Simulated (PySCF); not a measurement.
# C₃H₇BrSi: geometry, electronic excitations

What electronic excitations should C₃H₇BrSi (`Br[SiH]1CCC1`) show?

Programs: PySCF 2.14.0, with density-fitted response routines of our own. Each step states its level of theory. These are calculated values for one molecule in the gas phase, unless marked as measured. Atoms count from 0, in the outputs and in this text.

### 1 The starting structure

12 atoms, charge 0, multiplicity 1; geometry from: GFN2-xTB. The atoms were then displaced at random by about 0.01 Å, so the start is not that level's minimum.

Bonds of the start (Å): Br0–Si1 2.24, Si1–C2 1.92, C2–C3 1.52, C3–C4 1.52, C4–Si1 1.91, Si1–H5 1.46, C2–H6 1.08, C2–H7 1.10, C3–H8 1.08, C3–H9 1.13, C4–H10 1.07, C4–H11 1.09.

### 2 Optimising the geometry at PBE0-D3(BJ)/def2-SVP

The job: settings as JSON, then the geometry in Å.

```
{"job": {"xc": "PBE0", "basis": "def2-SVP", "d3": "d3bj", "grid": 1, "shake": 0.01, "kind": "geom"}, "charge": 0, "multiplicity": 1}
Br     3.011420     0.903840    -0.283840
Si     1.063830     0.345120     0.674930
C     -0.519410     1.083810    -0.120790
C     -1.008660    -0.332120    -0.382540
C      0.207100    -1.186680    -0.071690
H      1.299380     0.458910     2.106440
H     -1.137400     1.692110     0.515040
H     -0.308290     1.646140    -1.038180
H     -1.406820    -0.465600    -1.377140
H     -1.857440    -0.576330     0.315150
H      0.673860    -1.575900    -0.951220
H      0.022110    -2.021580     0.604810
```

Started as:

```bash
$ OMP_NUM_THREADS=1 python probes_run.py task.json out
```

One launch serves the whole session: the jobs run in the order shown.

The program printed:

```text
step   0  E = -2981.16961371  max force = 0.027531
step   1  E = -2981.17438570  max force = 0.005951
step   2  E = -2981.17471890  max force = 0.002096
step   3  E = -2981.17478364  max force = 0.001144
step   4  E = -2981.17481699  max force = 0.002398
step   5  E = -2981.17484064  max force = 0.006126
step   6  E = -2981.17501024  max force = 0.005065
step   7  E = -2981.17539943  max force = 0.000652
step   8  E = -2981.17560091  max force = 0.001114
step   9  E = -2981.17565125  max force = 0.001017
step  10  E = -2981.17571884  max force = 0.000803
step  11  E = -2981.17573113  max force = 0.000627
step  12  E = -2981.17573711  max force = 0.000364
optimisation converged
```

It took 2.6 min on 1 thread of Arm Neoverse N1, shared host; peak memory 0.53 GiB.

Along the way:

| step | energy from step 0 (eV) | largest force component (eV/Å) |
| --- | --- | --- |
| 0 | 0.0000 | 1.4157 |
| 1 | -0.1299 | 0.3060 |
| 2 | -0.1389 | 0.1078 |
| 3 | -0.1407 | 0.0588 |
| 4 | -0.1416 | 0.1233 |
| 5 | -0.1422 | 0.3150 |
| 6 | -0.1468 | 0.2605 |
| 7 | -0.1574 | 0.0335 |
| 8 | -0.1629 | 0.0573 |
| 9 | -0.1643 | 0.0523 |
| 10 | -0.1661 | 0.0413 |
| 11 | -0.1665 | 0.0322 |
| 12 | -0.1666 | 0.0187 |

Close pairs (by a distance rule), those that changed most:

| bond | before (Å) | after (Å) | change (Å) |
| --- | --- | --- | --- |
| C3–C4 | 1.518 | 1.556 | +0.037 |
| Si1–H5 | 1.455 | 1.492 | +0.037 |
| Si1–C2 | 1.920 | 1.883 | -0.037 |
| C2–C3 | 1.521 | 1.555 | +0.034 |
| C4–H10 | 1.069 | 1.101 | +0.032 |
| C3–H9 | 1.126 | 1.102 | -0.024 |
| Si1–C4 | 1.907 | 1.884 | -0.023 |
| C2–H6 | 1.075 | 1.098 | +0.023 |

The final coordinates are the input of the step that follows.

| at the end point | value |
| --- | --- |
| point group (found at 0.08 Å tolerance) | Cs |
| rotational constants (GHz, main isotopes) | 7.268, 1.189, 1.119 |
| dipole moment (D) | 1.90 |

### 3 Ultraviolet spectrum: PBE0/aug-cc-pVDZ

The job: settings as JSON, then the geometry in Å.

```
{"job": {"kind": "uv", "xc": "PBE0", "basis": "aug-cc-pVDZ"}, "charge": 0, "multiplicity": 1}
Br     2.680736     0.538999    -1.007490
Si     0.774625     0.206842     0.104656
C     -0.780491     1.092782    -0.480716
C     -1.502363    -0.266235    -0.259297
C     -0.312060    -1.263958    -0.348329
H      1.090019     0.342257     1.556623
H     -1.184086     1.967863     0.046379
H     -0.701150     1.331062    -1.553444
H     -2.316688    -0.468470    -0.973822
H     -1.947239    -0.298432     0.748396
H     -0.132006    -1.582937    -1.386869
H     -0.361377    -2.155731     0.291472
```

With the program's defaults for keys left out, this is: TDDFT PBE0/aug-cc-pVDZ, vertical, gas phase, core orbitals frozen in the response.

The program printed:

```text
coarse grid: 46592 points
cycle   1  E = -2981.5964444762  dE = -5.864e-01  |g| = 3.797e-01  |ddm| = 7.778e+00
cycle   2  E = -2981.5756271739  dE =  2.082e-02  |g| = 4.668e-01  |ddm| = 1.914e+00
cycle   3  E = -2981.6365573011  dE = -6.093e-02  |g| = 4.060e-02  |ddm| = 1.024e+00
cycle   4  E = -2981.6369879921  dE = -4.307e-04  |g| = 1.881e-02  |ddm| = 1.495e-01
cycle   5  E = -2981.6370841335  dE = -9.614e-05  |g| = 3.275e-03  |ddm| = 5.038e-02
cycle   6  E = -2981.6370874134  dE = -3.280e-06  |g| = 1.070e-03  |ddm| = 1.128e-02
final grid: 96232 points
cycle   7  E = -2981.6370825273  dE =  5.631e-09  |g| = 1.144e-03  |ddm| = 1.284e-02
cycle   8  E = -2981.6370823523  dE =  1.750e-07  |g| = 1.361e-03  |ddm| = 6.201e-03
cycle   9  E = -2981.6370829543  dE = -6.020e-07  |g| = 1.129e-04  |ddm| = 3.366e-03
cycle  10  E = -2981.6370829578  dE = -3.475e-09  |g| = 1.674e-05  |ddm| = 3.018e-04
cycle  11  E = -2981.6370829578  dE = -6.185e-11  |g| = 3.243e-06  |ddm| = 4.194e-05
converged SCF energy = -2981.6370829578

Static polarisability (au): isotropic 83.338, principal 71.946 74.267 103.802

Singlet excitations
state   eV       nm        f      main configurations
  1   6.4907    191.0   0.03552   H->L 0.71, H->L+1 0.22
  2   6.6082    187.6   0.00757   H-1->L 0.67, H-1->L+1 0.27
  3   6.8333    181.4   0.00957   H->L+2 0.90
  4   6.9002    179.7   0.00484   H->L+1 0.70, H->L 0.24
  5   7.0644    175.5   0.05864   H-1->L+1 0.68, H-1->L 0.27
  6   7.1524    173.3   0.06009   H-1->L+2 0.76, H->L+3 0.13
  7   7.2207    171.7   0.04931   H->L+3 0.81, H-1->L+2 0.12
  8   7.3228    169.3   0.00366   H->L+4 0.80, H-2->L 0.10
  9   7.3706    168.2   0.01011   H-1->L+3 0.95
 10   7.4900    165.5   0.00058   H-1->L+4 0.88

Triplet excitations (Tamm-Dancoff, eV): 6.0907 6.2286 6.5996 6.6325
```

It took 58 s on 1 thread of Arm Neoverse N1, shared host; peak memory 0.78 GiB.

Frontier orbitals and where they lie:

| orbital | eV | atoms |
| --- | --- | --- |
| HOMO−3 | -9.17 | Br0 39 %, C4 16 %, C2 16 % |
| HOMO−2 | -8.86 | Br0 54 %, C3 11 %, Si1 11 % |
| HOMO−1 | -8.01 | Br0 50 %, C4 16 %, C2 15 % |
| HOMO | -7.85 | Br0 42 %, Si1 12 %, C2 11 % |
| LUMO | -0.18 | Si1 20 %, H8 14 %, H9 12 % |
| LUMO+1 | 0.05 | Si1 22 %, Br0 19 %, H11 11 % |
| LUMO+2 | 0.12 | Si1 39 %, H6 12 %, H11 9 % |

With each of the 10 states as a Gaussian band of 0.4 eV half-width at 1/e, the curve within the window shown has maxima at 174 nm (ε 7,600) L/(mol cm). Beyond the last state computed it falls off for lack of states. The curve at chosen wavelengths:

| nm | ε (L/mol/cm) |
| --- | --- |
| 159 | 734 |
| 161 | 1388 |
| 163 | 2343 |
| 165 | 3557 |
| 167 | 4891 |
| 169 | 6133 |
| 171 | 7064 |
| 173 | 7534 |
| 175 | 7502 |
| 177 | 7046 |
| 179 | 6317 |
| 181 | 5482 |
| 183 | 4673 |
| 186 | 3659 |
| 188 | 3128 |
| 190 | 2684 |
| 192 | 2295 |
| 194 | 1938 |
| 196 | 1602 |
| 198 | 1290 |
| 200 | 1006 |
| 202 | 760 |
| 204 | 555 |
| 206 | 392 |
| 208 | 268 |
| 210 | 178 |

Ground-state properties from the same run:

| property | computed |
| --- | --- |
| dipole moment (D) | 2.08 |
| polarisability (Å³) | 12.35 |
| HOMO–LUMO gap (eV) | 7.67 |
| −ε(HOMO) (eV) | 7.85 |

### 4 Excited states and response: PBE0/def2-TZVPD

Settings changed since step 3:

```diff
@@ -1,2 +1,2 @@
-{"job": {"kind": "uv", "xc": "PBE0", "basis": "aug-cc-pVDZ"}, "charge": 0, "multiplicity": 1}
+{"job": {"kind": "uv", "xc": "PBE0", "basis": "def2-TZVPD"}, "charge": 0, "multiplicity": 1}
 Br     2.680736     0.538999    -1.007490
```

Method: TDDFT PBE0/def2-TZVPD, vertical, gas phase, core orbitals frozen in the response.

The program printed:

```text
coarse grid: 46592 points
cycle   1  E = -2981.6627507010  dE = -6.455e-01  |g| = 4.716e-01  |ddm| = 3.588e+00
cycle   2  E = -2981.6396191875  dE =  2.313e-02  |g| = 5.228e-01  |ddm| = 1.360e+00
cycle   3  E = -2981.7058171877  dE = -6.620e-02  |g| = 7.796e-02  |ddm| = 6.152e-01
cycle   4  E = -2981.7073348992  dE = -1.518e-03  |g| = 1.492e-02  |ddm| = 1.033e-01
cycle   5  E = -2981.7073794173  dE = -4.452e-05  |g| = 8.801e-03  |ddm| = 2.637e-02
cycle   6  E = -2981.7073973862  dE = -1.797e-05  |g| = 5.304e-04  |ddm| = 1.161e-02
cycle   7  E = -2981.7073974458  dE = -5.963e-08  |g| = 2.566e-04  |ddm| = 1.294e-03
final grid: 96232 points
cycle   8  E = -2981.7074110786  dE = -7.877e-08  |g| = 2.992e-04  |ddm| = 1.840e-02
cycle   9  E = -2981.7074110682  dE =  1.038e-08  |g| = 3.678e-04  |ddm| = 1.115e-03
cycle  10  E = -2981.7074111012  dE = -3.304e-08  |g| = 2.391e-05  |ddm| = 3.788e-04
cycle  11  E = -2981.7074111014  dE = -1.419e-10  |g| = 6.747e-06  |ddm| = 4.783e-05
converged SCF energy = -2981.7074111014

Static polarisability (au): isotropic 83.669, principal 72.481 74.823 103.702

Singlet excitations
state   eV       nm        f      main configurations
  1   6.5538    189.2   0.03614   H->L 0.94
  2   6.6831    185.5   0.00925   H-1->L 0.94
  3   6.8492    181.0   0.00780   H->L+1 0.95
  4   7.1520    173.4   0.00084   H->L+2 0.91
  5   7.2305    171.5   0.07588   H-1->L+1 0.86
  6   7.3391    168.9   0.05814   H-1->L+2 0.94
  7   7.4249    167.0   0.04180   H->L+3 0.73, H-2->L 0.18
  8   7.5488    164.2   0.02433   H->L+4 0.73, H->L+3 0.12
  9   7.5848    163.5   0.01835   H-1->L+3 0.87, H-3->L 0.09
 10   7.7227    160.5   0.00016   H-1->L+4 0.90

Triplet excitations (Tamm-Dancoff, eV): 6.1404 6.2872 6.5860 6.6352
```

Run time: 95 s. Hardware: 1 thread of Arm Neoverse N1, shared host; peak memory 1.1 GiB.

Key values: HOMO -7.86 eV, LUMO -0.03 eV; lowest singlet 6.55 eV.

### 5 Comparing the runs: electronic excitations

Excitations and ground-state properties, with basis size and wall time:

| run | lowest singlet (eV) | brightest (eV) | f | gap (eV) | α (Å³) | μ (D) | functions | time |
| --- | --- | --- | --- | --- | --- | --- | --- | --- |
| PBE0/aug-cc-pVDZ | 6.49 | 7.15 | 0.060 | 7.67 | 12.35 | 2.08 | 195 | 58 s |
| PBE0/def2-TZVPD | 6.55 | 7.23 | 0.076 | 7.83 | 12.40 | 1.98 | 274 | 95 s |

### 6 Results

```
                                quantity                        value
                             point group                           Cs
    rotational constants (main isotopes)         7.27, 1.19, 1.12 GHz
       lowest singlet (PBE0/aug-cc-pVDZ)  6.49 eV (191 nm), f = 0.036
brightest single state of those computed  state 6, 7.15 eV, f = 0.060
                          lowest triplet                      6.09 eV
             range of the lowest singlet              6.49 to 6.55 eV
```

What this shows: The optimisation took 12 steps and gained 0.167 eV; among the close pairs (by a distance rule), C3–C4 changed most, from 1.518 to 1.556 Å. The first singlet state (HOMO→LUMO 0.71, HOMO→LUMO+1 0.22) lies at 6.49 eV and is weak; of the 10 states computed, the strongest absorption comes from state 6 at 7.15 eV. The lowest triplet lies 0.40 eV below the lowest singlet (triplets in Tamm-Dancoff, singlets in full TDDFT). The lowest singlet runs from 6.49 eV (PBE0/aug-cc-pVDZ) to 6.55 eV (PBE0/def2-TZVPD), while the orbital gap spans 7.67 to 7.83 eV. The lowest state need not be the same one in every run.
